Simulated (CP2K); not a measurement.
# SnCNOF2 (SMILES O=C=[N][Sn]([F])[F]) at PM6

Aim: the vertical doublet–quartet gap of SnCNOF2 at PM6, from 2 runs. 

Program for the calculation: CP2K 2026.2.

1 further run of the same task is left out (set aside as unsound or not needed).

### Step 1. Starting point

SnCNOF2: 6 atoms, total charge 0, spin state doublet. SMILES: `O=C=[N][Sn]([F])[F]`. The shape comes from GFN2-xTB, which is rough for such elements, and wasn't checked as a minimum. This is one conformer, not always the lowest.

Bond lengths: O1–C2 1.156 Å, C2–N3 1.199 Å, N3–Sn4 2.300 Å, Sn4–F5 2.161 Å, Sn4–F6 2.161 Å. Angles: O1–C2–N3 173.9°, C2–N3–Sn4 136.9°, N3–Sn4–F5 116.1°, N3–Sn4–F6 115.5°, F5–Sn4–F6 112.2°.

### Step 2. A single-point energy at PM6

Contents of run.inp:

```
&FORCE_EVAL
  METHOD Quickstep
  &DFT
    MULTIPLICITY 2
    SPIN_POLARIZED T
    &QS
      METHOD PM6
      EPS_DEFAULT 1.0E-10
      &SE
        &COULOMB
          CUTOFF [angstrom] 50
          RC_RANGE [angstrom] 0
        &END COULOMB
        &EXCHANGE
          CUTOFF [angstrom] 50
          RC_RANGE [angstrom] 0
        &END EXCHANGE
      &END SE
    &END QS
    ! no periodic images
    &POISSON
      PERIODIC NONE
      POISSON_SOLVER ANALYTIC
    &END POISSON
    ! self-consistent field
    &SCF
      SCF_GUESS ATOMIC
      EPS_SCF 1.0E-06
      MAX_SCF 150
      &DIAGONALIZATION
        ALGORITHM STANDARD
      &END DIAGONALIZATION
      &MIXING
        METHOD DIRECT_P_MIXING
        ALPHA 0.4
      &END MIXING
    &END SCF
    &PRINT
      &MOMENTS
        PERIODIC F
        REFERENCE COM
        MAX_MOMENT 1
      &END MOMENTS
      &MO ON
        ENERGIES T
        OCCUPATION_NUMBERS T
        NDIGITS 6
        &EACH
          QS_SCF 0
        &END EACH
        ADD_LAST NUMERIC
      &END MO
      &HIRSHFELD OFF
      &END HIRSHFELD
    &END PRINT
  &END DFT
  &SUBSYS
    &CELL
      ABC 15.2 11.6 14.1
      PERIODIC NONE
    &END CELL
    &COORD
      O     -2.435410     0.445790    -1.601430
      C     -1.651280    -0.085120    -0.938890
      N     -0.915550    -0.737220    -0.252890
      Sn     1.107500    -0.434820     0.797630
      F      2.809640    -0.101180    -0.491760
      F      1.085100     0.912550     2.487350
    &END COORD
    &TOPOLOGY
      &CENTER_COORDINATES
      &END CENTER_COORDINATES
    &END TOPOLOGY
  &END SUBSYS
&END FORCE_EVAL
&GLOBAL
  PROJECT_NAME run
  RUN_TYPE ENERGY
  PRINT_LEVEL MEDIUM
&END GLOBAL
```

On the command line:

```console
OMP_NUM_THREADS=1 cp2k.psmp -i run.inp -o run.out
```

The log of the run, cut to the lines that bear on the results:

```text
CP2K| version string:                                       CP2K version 2026.2
[...]
 GLOBAL| Method name                                                        CP2K
[...]
 GLOBAL| Run type                                                         ENERGY
[...]
                             - Atoms:                                          6
[...]
                             - Spherical basis functions:                     24
[...]
 Number of electrons:                                                         17
[...]
     1 P_Mix/Diag. 0.40E+00    0.0     0.49299563       -53.8348571861 -5.38E+01
[...]
    22 DIIS/Diag.  0.24E-06    0.0     0.00000095       -59.1238261664 -2.67E-11
  *** SCF run converged in    22 steps ***
  Core-core repulsion energy [eV]:                           1971.40134668746805
  Core Hamiltonian energy [eV]:                             -2733.52880148244958
  Two-electron integral energy [eV]:                        -1693.42734817503469
  Electronic energy [eV]:                                   -3580.24247556996670
  Total energy [eV]:                                        -1608.84112888249888
  Atomic reference energy [eV]:                              1604.59736486330462
  Heat of formation [kcal/mol]:                               -97.86353090562716
[...]
 SE_DIPOLE| Moment [Debye]         -1.55979112       3.16958637      -1.94168937
 SE_DIPOLE| Derivative [a.u.]       0.00000000       0.00000000       0.00000000
 ENERGY| Total FORCE_EVAL ( QS ) energy [hartree]            -59.123826166410332
[...]
```

Wall time 0.51 s (1 thread of Arm Neoverse N1, shared host); peak memory 0.13 GiB.

### Step 3. The quartet at the same level

Contents of calc.inp:

```
&GLOBAL
    PROJECT calc
    RUN_TYPE ENERGY
    PRINT_LEVEL MEDIUM
&END GLOBAL
&FORCE_EVAL
    METHOD QS
    &DFT
        MULTIPLICITY 4
        UKS T
        &QS
            METHOD PM6
            EPS_DEFAULT 1.0E-10
            &SE
                &COULOMB
                    CUTOFF [angstrom] 50
                    RC_RANGE [angstrom] 0
                &END COULOMB
                &EXCHANGE
                    CUTOFF [angstrom] 50
                    RC_RANGE [angstrom] 0
                &END EXCHANGE
            &END SE
        &END QS
        &POISSON
            PERIODIC NONE
            POISSON_SOLVER ANALYTIC
        &END POISSON
        &SCF
            SCF_GUESS ATOMIC
            EPS_SCF 1.0E-06
            MAX_SCF 50
            &OT
                MINIMIZER DIIS
                PRECONDITIONER FULL_SINGLE_INVERSE
            &END OT
            &OUTER_SCF
                EPS_SCF 1.0E-06
                MAX_SCF 5
            &END OUTER_SCF
        &END SCF
        &PRINT
            &MOMENTS
                PERIODIC F
                REFERENCE COM
                MAX_MOMENT 1
            &END MOMENTS
            &MO_CUBES
                NLUMO 3
                NHOMO -1
                WRITE_CUBE F
            &END MO_CUBES
            &HIRSHFELD OFF
            &END HIRSHFELD
        &END PRINT
    &END DFT
    &SUBSYS
        &CELL
            ABC 15.2 11.6 14.1
            PERIODIC NONE
        &END CELL
        &COORD
            O     -2.435410     0.445790    -1.601430
            C     -1.651280    -0.085120    -0.938890
            N     -0.915550    -0.737220    -0.252890
            Sn     1.107500    -0.434820     0.797630
            F      2.809640    -0.101180    -0.491760
            F      1.085100     0.912550     2.487350
        &END COORD
        &TOPOLOGY
            &CENTER_COORDINATES
            &END CENTER_COORDINATES
        &END TOPOLOGY
    &END SUBSYS
&END FORCE_EVAL
```

On the command line:

```console
OMP_NUM_THREADS=1 cp2k.psmp -i calc.inp -o calc.out
```

The log of the run, cut to the lines that bear on the results:

```text
CP2K| version string:                                       CP2K version 2026.2
[...]
 GLOBAL| Method name                                                        CP2K
[...]
 GLOBAL| Run type                                                         ENERGY
[...]
                             - Atoms:                                          6
[...]
                             - Spherical basis functions:                     24
[...]
 Number of electrons:                                                         18
[...]
     1 OT DIIS     0.80E-01    0.0     0.18021989       -53.7934363314 -5.38E+01
[...]
    48 OT DIIS     0.80E-01    0.0     0.00000097       -58.9891220391 -1.86E-10
  *** SCF run converged in    48 steps ***
  Core-core repulsion energy [eV]:                           1971.40134668746805
  Core Hamiltonian energy [eV]:                             -2712.66647417082640
  Two-electron integral energy [eV]:                        -1727.82103136635942
  Electronic energy [eV]:                                   -3576.57698985400611
  Total energy [eV]:                                        -1605.17564316653784
  Atomic reference energy [eV]:                              1604.59736486330462
  Heat of formation [kcal/mol]:                               -13.33541552841976
[...]
 SE_DIPOLE| Moment [Debye]         -0.65875696       3.24875281      -1.59153585
 SE_DIPOLE| Derivative [a.u.]       0.00000000       0.00000000       0.00000000
 *** WARNING in qs_scf_post_se.F:140 :: Printing of MO cube files not ***
 *** implemented for Semi-Empirical method.                           ***
 ENERGY| Total FORCE_EVAL ( QS ) energy [hartree]            -58.989122039075852
[...]
```

Wall time 4.8 s (1 thread of Arm Neoverse N1, shared host); peak memory 0.13 GiB.

### Step 4. Results

Level: PM6.

| quantity | value |
| --- | --- |
| doublet: total energy | -59.12383 Eh |
| doublet: dipole moment | 4.03 D |
| doublet: HOMO energy (highest over α and β) | -10.05 eV |
| doublet: heat of formation | -97.9 kcal/mol |
| quartet: total energy | -58.98912 Eh |
| quartet: dipole moment | 3.68 D |
| quartet: heat of formation | -13.3 kcal/mol |
| vertical energy of the quartet above the doublet | 3.665 eV |

In words: At this shape the quartet lies 3.67 eV (354 kJ/mol) above the doublet.
